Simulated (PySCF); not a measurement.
# Ways to converge the SCF of CsSi (quartet)

Do solver options change the result for CsSi (quartet), or only the number of cycles?

Method: method and basis as typed in the scripts; program: PySCF 2.14.0.

4 further runs of the same task are left out: 1 for a known fault of the program, 3 that didn't finish.

**1. The system as given**

CsSi (quartet): 2 atoms, charge 0, spin multiplicity 4.

Bond lengths: Cs1–Si2 3.486 Å.

**2. The run that the others are compared with**

Input file input.py:

```python
from pyscf import gto, scf

mol = gto.M(
    atom='Cs 0 0 0; Si 0 0 3.486',
    basis='def2-svpd',
    ecp={'Cs': 'def2-svpd'},
    charge=0,
    spin=3,
    verbose=4,
)
mf = scf.UHF(mol)
mf.kernel()
mf.dip_moment()
print('orbital energies (hartree):', [e[max(0, n-3):n+3].round(4) for e, n in zip(mf.mo_energy, mol.nelec)])
```

Started as:

```sh
OMP_NUM_THREADS=1 python input.py
```

The log of this run is left out.

It gives: E(SCF) = -308.653021 Eh, 13 cycles, ⟨S²⟩ = 3.751, μ = 12.25 D.

The bond length is a typed value, not an optimised one. The quartet is typed in the script; nothing here shows that it is the ground state.

**3. Cycle limit 200**

Variant 1 changes cycle limit: 50 → 200.

Edit input.py of step 2 so:

```diff
@@ -11,2 +11,3 @@
 mf = scf.UHF(mol)
+mf.max_cycle = 200
 mf.kernel()
```

Started as:

```sh
OMP_NUM_THREADS=1 python input.py
```

The log of the run:

```text
PySCF version 2.14.0

[INPUT] verbose = 4
[INPUT] num. atoms = 2
[INPUT] num. electrons = 23
[INPUT] charge = 0
[INPUT] spin (= nelec alpha-beta = 2S) = 3
[INPUT] symmetry False subgroup None
[INPUT] Mole.unit = angstrom
[INPUT] Symbol           X                Y                Z      unit          X                Y                Z       unit  Magmom
[INPUT]  1 Cs     0.000000000000   0.000000000000   0.000000000000 AA    0.000000000000   0.000000000000   0.000000000000 Bohr   0.0
[INPUT]  2 Si     0.000000000000   0.000000000000   3.486000000000 AA    0.000000000000   0.000000000000   6.587585270234 Bohr   0.0

nuclear repulsion = 19.1268871416868
number of shells = 21
number of NR pGTOs = 80
number of NR cGTOs = 51
basis = def2-svpd
ecp = {'Cs': 'def2-svpd'}

******** <class 'pyscf.scf.uhf.UHF'> ********
method = UHF
initial guess = minao
damping factor = 0
level_shift factor = 0
DIIS = <class 'pyscf.scf.diis.CDIIS'>
diis_start_cycle = 1
diis_space = 8
diis_damp = 0
SCF conv_tol = 1e-09
SCF conv_tol_grad = None
SCF max_cycles = 200
direct_scf = True
direct_scf_tol = 1e-13
number electrons alpha = 13  beta = 10
Set gradient conv threshold to 3.16228e-05
init E= -305.01146014687
[... the frontier-level lines of each cycle are left out ...]

cycle= 1 E= -308.617870659412  delta_E= -3.61  |g|= 0.224  |ddm|= 1.69
cycle= 2 E= -308.646264306815  delta_E= -0.0284  |g|= 0.0412  |ddm|= 0.526
cycle= 3 E= -308.650407398335  delta_E= -0.00414  |g|= 0.018  |ddm|= 0.198
cycle= 4 E= -308.652093019738  delta_E= -0.00169  |g|= 0.0103  |ddm|= 0.132
cycle= 5 E= -308.652901477485  delta_E= -0.000808  |g|= 0.00417  |ddm|= 0.126
cycle= 6 E= -308.653016656776  delta_E= -0.000115  |g|= 0.000923  |ddm|= 0.0596
cycle= 7 E= -308.653019924949  delta_E= -3.27e-06  |g|= 0.000376  |ddm|= 0.0104
cycle= 8 E= -308.653020417742  delta_E= -4.93e-07  |g|= 0.000184  |ddm|= 0.00282
cycle= 9 E= -308.65302056886  delta_E= -1.51e-07  |g|= 0.000106  |ddm|= 0.000823
cycle= 10 E= -308.653020639372  delta_E= -7.05e-08  |g|= 4.73e-05  |ddm|= 0.000653
cycle= 11 E= -308.653020654949  delta_E= -1.56e-08  |g|= 1.5e-05  |ddm|= 0.000395
cycle= 12 E= -308.65302065641  delta_E= -1.46e-09  |g|= 5.01e-06  |ddm|= 0.000129
cycle= 13 E= -308.653020656561  delta_E= -1.51e-10  |g|= 1.23e-06  |ddm|= 4.03e-05
Extra cycle  E= -308.653020656566  delta_E= -4.55e-12  |g|= 7.03e-07  |ddm|= 7.03e-06
converged SCF energy = -308.653020656566  <S^2> = 3.7510703  2S+1 = 4.0005351
Dipole moment(X, Y, Z, Debye):  0.00000, -0.00000, -12.25445
orbital energies (hartree): [array([-0.2106, -0.2026, -0.2026, -0.012 ,  0.0057,  0.0057]), array([-0.6926, -0.6857, -0.3337, -0.0123,  0.0055,  0.0055])]
```

Run time: 1.2 s. Hardware: 1 thread of Arm Neoverse N1, shared host.

Result: E(SCF) = -308.653021 Eh (no change), 13 cycles, ⟨S²⟩ = 3.751, μ = 12.25 D.

**4. Initial guess hcore**

Variant 2 changes initial guess: minao → hcore.

Edit input.py of step 2 so:

```diff
@@ -11,2 +11,3 @@
 mf = scf.UHF(mol)
+mf.init_guess = 'hcore'
 mf.kernel()
```

Started as:

```sh
OMP_NUM_THREADS=1 python input.py
```

The log of the run:

```text
[... 22 set-up lines left out, the same as in an earlier log ...]
initial guess = hcore
[... 8 set-up lines left out, the same as in an earlier log ...]
SCF max_cycles = 50
[... 4 set-up lines left out, the same as in an earlier log ...]
Initial guess from hcore.
[... 1 set-up line left out, the same as in an earlier log ...]
[... the frontier-level lines of each cycle are left out ...]
[... 1 set-up line left out, the same as in an earlier log ...]
[... 1 set-up line left out, the same as in an earlier log ...]
[... 1 set-up line left out, the same as in an earlier log ...]
init E= -276.554024495155

cycle= 1 E= -239.260902789553  delta_E= 37.3  |g|= 2.71  |ddm|=   28

cycle= 2 E= -276.42425441456  delta_E= -37.2  |g|= 1.47  |ddm|= 26.1
cycle= 3 E= -303.377038402869  delta_E=  -27  |g|= 1.02  |ddm|= 22.6

cycle= 4 E= -308.093280439894  delta_E= -4.72  |g|= 0.481  |ddm|= 12.1
cycle= 5 E= -308.363542789457  delta_E= -0.27  |g|= 0.351  |ddm|= 1.15
cycle= 6 E= -308.505160645057  delta_E= -0.142  |g|= 0.246  |ddm|= 0.782
cycle= 7 E= -308.571346896612  delta_E= -0.0662  |g|= 0.161  |ddm|= 0.535
cycle= 8 E= -308.590145727689  delta_E= -0.0188  |g|= 0.119  |ddm|= 0.281
cycle= 9 E= -308.603537829736  delta_E= -0.0134  |g|= 0.066  |ddm|= 0.285
cycle= 10 E= -308.618777247602  delta_E= -0.0152  |g|= 0.0351  |ddm|= 0.412
cycle= 11 E= -308.628724974032  delta_E= -0.00995  |g|= 0.035  |ddm|= 0.293
cycle= 12 E= -308.640269158663  delta_E= -0.0115  |g|= 0.0326  |ddm|= 0.352
cycle= 13 E= -308.652307051958  delta_E= -0.012  |g|= 0.0165  |ddm|= 0.631
cycle= 14 E= -308.651549509118  delta_E= 0.000758  |g|= 0.0183  |ddm|= 0.146
cycle= 15 E= -308.652993307466  delta_E= -0.00144  |g|= 0.00365  |ddm|= 0.202
cycle= 16 E= -308.653012355942  delta_E= -1.9e-05  |g|= 0.00159  |ddm|= 0.0108
cycle= 17 E= -308.653018770812  delta_E= -6.41e-06  |g|= 0.000543  |ddm|= 0.0091
cycle= 18 E= -308.653020025687  delta_E= -1.25e-06  |g|= 0.000281  |ddm|= 0.00292
cycle= 19 E= -308.653020524419  delta_E= -4.99e-07  |g|= 0.000158  |ddm|= 0.00256
cycle= 20 E= -308.653020654322  delta_E= -1.3e-07  |g|= 2.07e-05  |ddm|= 0.00154
cycle= 21 E= -308.653020656258  delta_E= -1.94e-09  |g|= 8.12e-06  |ddm|= 0.000141
cycle= 22 E= -308.65302065653  delta_E= -2.72e-10  |g|= 2.58e-06  |ddm|= 6.55e-05
Extra cycle  E= -308.653020656553  delta_E= -2.26e-11  |g|= 1.59e-06  |ddm|= 8.76e-06
converged SCF energy = -308.653020656553  <S^2> = 3.7510703  2S+1 = 4.0005351
Dipole moment(X, Y, Z, Debye): -0.00000,  0.00000, -12.25446
orbital energies (hartree): [array([-0.2106, -0.2026, -0.2026, -0.012 ,  0.0057,  0.0057]), array([-0.6926, -0.6857, -0.3337, -0.0123,  0.0055,  0.0055])]
```

It took 1.3 s on 1 thread of Arm Neoverse N1, shared host.

This run: E(SCF) = -308.653021 Eh (no change), 22 cycles, ⟨S²⟩ = 3.751, μ = 12.25 D.

**5. Second-order solver on**

Variant 3 changes second-order solver: off → on.

Edit input.py of step 2 so:

```diff
@@ -11,2 +11,3 @@
 mf = scf.UHF(mol)
+mf = mf.newton()
 mf.kernel()
```

Started as:

```sh
OMP_NUM_THREADS=1 python input.py
```

The log of the run:

```text
[... 20 set-up lines left out, the same as in an earlier log ...]
******** <class 'pyscf.soscf.newton_ah.SecondOrderUHF'> ********
method = SecondOrderUHF
[... 13 set-up lines left out, the same as in an earlier log ...]
******** <class 'pyscf.scf.uhf.UHF'> Newton solver flags ********
SCF tol = 1e-09
conv_tol_grad = None
max. SCF cycles = 50
[... 2 set-up lines left out, the same as in an earlier log ...]
max_cycle_inner = 12
max_stepsize = 0.05
ah_start_tol = 1e+09
ah_level_shift = 0
ah_conv_tol = 1e-12
ah_lindep = 1e-14
ah_start_cycle = 1
ah_max_cycle = 40
ah_grad_trust_region = 2.5
kf_interval = 4
kf_trust_region = 5
canonicalization = True
Set conv_tol_grad to 3.16228e-05
[... the frontier-level lines of each cycle are left out ...]
[... 1 set-up line left out, the same as in an earlier log ...]
[... 1 set-up line left out, the same as in an earlier log ...]
Initial guess E= -308.617870659412  |g|= 0.224194
macro= 0  E= -308.650068083511  delta_E= -0.0321974  |g|= 0.0371215  3 KF 21 JK
macro= 1  E= -308.652904556915  delta_E= -0.00283647  |g|= 0.0217946  2 KF 6 JK
macro= 2  E= -308.653020656493  delta_E= -0.0001161  |g|= 8.20098e-05  3 KF 11 JK
macro= 3  E= -308.653020656493  delta_E= 0  |g|= 8.8412e-06  1 KF 2 JK
Canonicalize SCF orbitals
macro X = 4  E=-308.653020656493  |g|= 8.8412e-06  total 10 KF 45 JK
converged SCF energy = -308.653020656493  <S^2> = 3.7510704  2S+1 = 4.0005351
Dipole moment(X, Y, Z, Debye):  0.00000,  0.00000, -12.25449
orbital energies (hartree): [array([-0.2106, -0.2026, -0.2026, -0.012 ,  0.0057,  0.0057]), array([-0.6926, -0.6857, -0.3337, -0.0123,  0.0055,  0.0055])]
```

Wall time 1.6 s (1 thread of Arm Neoverse N1, shared host).

This run: E(SCF) = -308.653021 Eh (no change), 4 macro-iterations, ⟨S²⟩ = 3.751, μ = 12.25 D.

**6. DIIS space 20**

Variant 4 changes DIIS space: default → 20.

Edit input.py of step 2 so:

```diff
@@ -11,2 +11,3 @@
 mf = scf.UHF(mol)
+mf.diis_space = 20
 mf.kernel()
```

Started as:

```sh
OMP_NUM_THREADS=1 python input.py
```

The log of the run:

```text
[... 27 set-up lines left out, the same as in an earlier log ...]
diis_space = 20
[... 8 set-up lines left out, the same as in an earlier log ...]
init E= -305.01146014687
[... the frontier-level lines of each cycle are left out ...]

cycle= 1 E= -308.617870659412  delta_E= -3.61  |g|= 0.224  |ddm|= 1.69
cycle= 2 E= -308.646264306815  delta_E= -0.0284  |g|= 0.0412  |ddm|= 0.526
cycle= 3 E= -308.650407398335  delta_E= -0.00414  |g|= 0.018  |ddm|= 0.198
cycle= 4 E= -308.652093019738  delta_E= -0.00169  |g|= 0.0103  |ddm|= 0.132
cycle= 5 E= -308.652901477485  delta_E= -0.000808  |g|= 0.00417  |ddm|= 0.126
cycle= 6 E= -308.653016656776  delta_E= -0.000115  |g|= 0.000923  |ddm|= 0.0596
cycle= 7 E= -308.653019924949  delta_E= -3.27e-06  |g|= 0.000376  |ddm|= 0.0104
cycle= 8 E= -308.653020417742  delta_E= -4.93e-07  |g|= 0.000184  |ddm|= 0.00282
cycle= 9 E= -308.65302056886  delta_E= -1.51e-07  |g|= 0.000106  |ddm|= 0.000823
cycle= 10 E= -308.653020639513  delta_E= -7.07e-08  |g|= 4.72e-05  |ddm|= 0.000647
cycle= 11 E= -308.653020654983  delta_E= -1.55e-08  |g|= 1.48e-05  |ddm|= 0.000395
cycle= 12 E= -308.653020656475  delta_E= -1.49e-09  |g|= 3.88e-06  |ddm|= 0.00014
cycle= 13 E= -308.653020656564  delta_E= -8.88e-11  |g|= 9.32e-07  |ddm|= 3.04e-05
Extra cycle  E= -308.653020656567  delta_E= -2.73e-12  |g|= 5.32e-07  |ddm|= 5.92e-06
converged SCF energy = -308.653020656567  <S^2> = 3.7510703  2S+1 = 4.0005351
Dipole moment(X, Y, Z, Debye): -0.00000, -0.00000, -12.25445
orbital energies (hartree): [array([-0.2106, -0.2026, -0.2026, -0.012 ,  0.0057,  0.0057]), array([-0.6926, -0.6857, -0.3337, -0.0123,  0.0055,  0.0055])]
```

It took 1.1 s on 1 thread of Arm Neoverse N1, shared host.

Result: E(SCF) = -308.653021 Eh (no change), 13 cycles, ⟨S²⟩ = 3.751, μ = 12.25 D.

**7. Point-group symmetry on**

Variant 5 changes point-group symmetry: off → on.

Edit input.py of step 2 so:

```diff
@@ -8,2 +8,3 @@
     spin=3,
+    symmetry=True,
     verbose=4,
```

Started as:

```sh
OMP_NUM_THREADS=1 python input.py
```

The log of the run:

```text
[lines on the frontier levels of each cycle are left out]
[... 7 set-up lines left out, the same as in an earlier log ...]
[INPUT] symmetry True subgroup None
[... 6 set-up lines left out, the same as in an earlier log ...]
point group symmetry = Coov
symmetry origin: [0.        0.        1.3366115]
symmetry axis x: [1. 0. 0.]
symmetry axis y: [0. 1. 0.]
symmetry axis z: [0. 0. 1.]
num. orbitals of irrep A1 = 21
num. orbitals of irrep E1x = 11
num. orbitals of irrep E1y = 11
num. orbitals of irrep E2x = 4
num. orbitals of irrep E2y = 4
[... 6 set-up lines left out, the same as in an earlier log ...]
******** <class 'pyscf.scf.uhf_symm.SymAdaptedUHF'> ********
method = SymAdaptedUHF
[... 13 set-up lines left out, the same as in an earlier log ...]
Freeze 0 electrons in irreps []
    23 free electrons in irreps A1 E1x E1y E2x E2y
[... 1 set-up line left out, the same as in an earlier log ...]
init E= -305.01146014687

cycle= 1 E= -308.617870659412  delta_E= -3.61  |g|= 0.224  |ddm|= 1.69
cycle= 2 E= -308.646264306815  delta_E= -0.0284  |g|= 0.0412  |ddm|= 0.526
cycle= 3 E= -308.650407398335  delta_E= -0.00414  |g|= 0.018  |ddm|= 0.198
cycle= 4 E= -308.652093019738  delta_E= -0.00169  |g|= 0.0103  |ddm|= 0.132
cycle= 5 E= -308.652901477485  delta_E= -0.000808  |g|= 0.00417  |ddm|= 0.126
cycle= 6 E= -308.653016656775  delta_E= -0.000115  |g|= 0.000923  |ddm|= 0.0596
cycle= 7 E= -308.653019924949  delta_E= -3.27e-06  |g|= 0.000376  |ddm|= 0.0104
cycle= 8 E= -308.653020417742  delta_E= -4.93e-07  |g|= 0.000184  |ddm|= 0.00282
cycle= 9 E= -308.65302056886  delta_E= -1.51e-07  |g|= 0.000106  |ddm|= 0.000823
cycle= 10 E= -308.653020639371  delta_E= -7.05e-08  |g|= 4.73e-05  |ddm|= 0.000653
cycle= 11 E= -308.653020654948  delta_E= -1.56e-08  |g|= 1.5e-05  |ddm|= 0.000395
cycle= 12 E= -308.65302065641  delta_E= -1.46e-09  |g|= 5.01e-06  |ddm|= 0.000129
cycle= 13 E= -308.653020656561  delta_E= -1.51e-10  |g|= 1.23e-06  |ddm|= 4.03e-05
Extra cycle  E= -308.653020656566  delta_E= -4.43e-12  |g|= 7.03e-07  |ddm|= 7.03e-06
converged SCF energy = -308.653020656566  <S^2> = 3.7510703  2S+1 = 4.0005351
Dipole moment(X, Y, Z, Debye):  0.00000,  0.00000, -12.25445
orbital energies (hartree): [array([-0.2106, -0.2026, -0.2026, -0.012 ,  0.0057,  0.0057]), array([-0.6926, -0.6857, -0.3337, -0.0123,  0.0055,  0.0055])]
```

Run time: 1.2 s. Hardware: 1 thread of Arm Neoverse N1, shared host.

This run: E(SCF) = -308.653021 Eh (no change), 13 cycles, ⟨S²⟩ = 3.751, μ = 12.25 D.

**8. Side by side**

```
                    run  E(SCF) (hartree)  from base (eV)   cycles  gap, α spin (eV)  SCF dipole (D)
                   base       -308.653021               0       13              5.19           12.25
        cycle limit 200       -308.653021          0.0000       13              5.19           12.25
    initial guess hcore       -308.653021          0.0000       22              5.19           12.25
 second-order solver on       -308.653021          0.0000  4 macro              5.19           12.25
          DIIS space 20       -308.653021          0.0000       13              5.19           12.25
point-group symmetry on       -308.653021          0.0000       13              5.19           12.25
```

Wall time on 1 thread of Arm Neoverse N1, shared host, start-up included: base 1.2 s; cycle limit 200 1.2 s; initial guess hcore 1.3 s; second-order solver on 1.6 s; DIIS space 20 1.1 s; point-group symmetry on 1.2 s.

Distance from each run's final energy (log10 hartree) by cycle:

| run | cycle 1 | cycle 2 | cycle 3 | cycle 5 | cycle 8 | cycle 12 |
| --- | --- | --- | --- | --- | --- | --- |
| base | -1.5 | -2.2 | -2.6 | -3.9 | -6.6 | -9.8 |
| cycle limit 200 | -1.5 | -2.2 | -2.6 | -3.9 | -6.6 | -9.8 |
| initial guess hcore | 1.8 | 1.5 | 0.7 | -0.5 | -1.2 | -1.9 |
| second-order solver on | -2.5 | -3.9 | < -11 | done | done | done |
| DIIS space 20 | -1.5 | -2.2 | -2.6 | -3.9 | -6.6 | -10.0 |
| point-group symmetry on | -1.5 | -2.2 | -2.6 | -3.9 | -6.6 | -9.8 |

**Reading.** No change of the SCF energy comes from cycle limit 200 or initial guess hcore or second-order solver on or DIIS space 20 or point-group symmetry on. The base needs 13 cycles and the run with initial guess hcore needs 22.
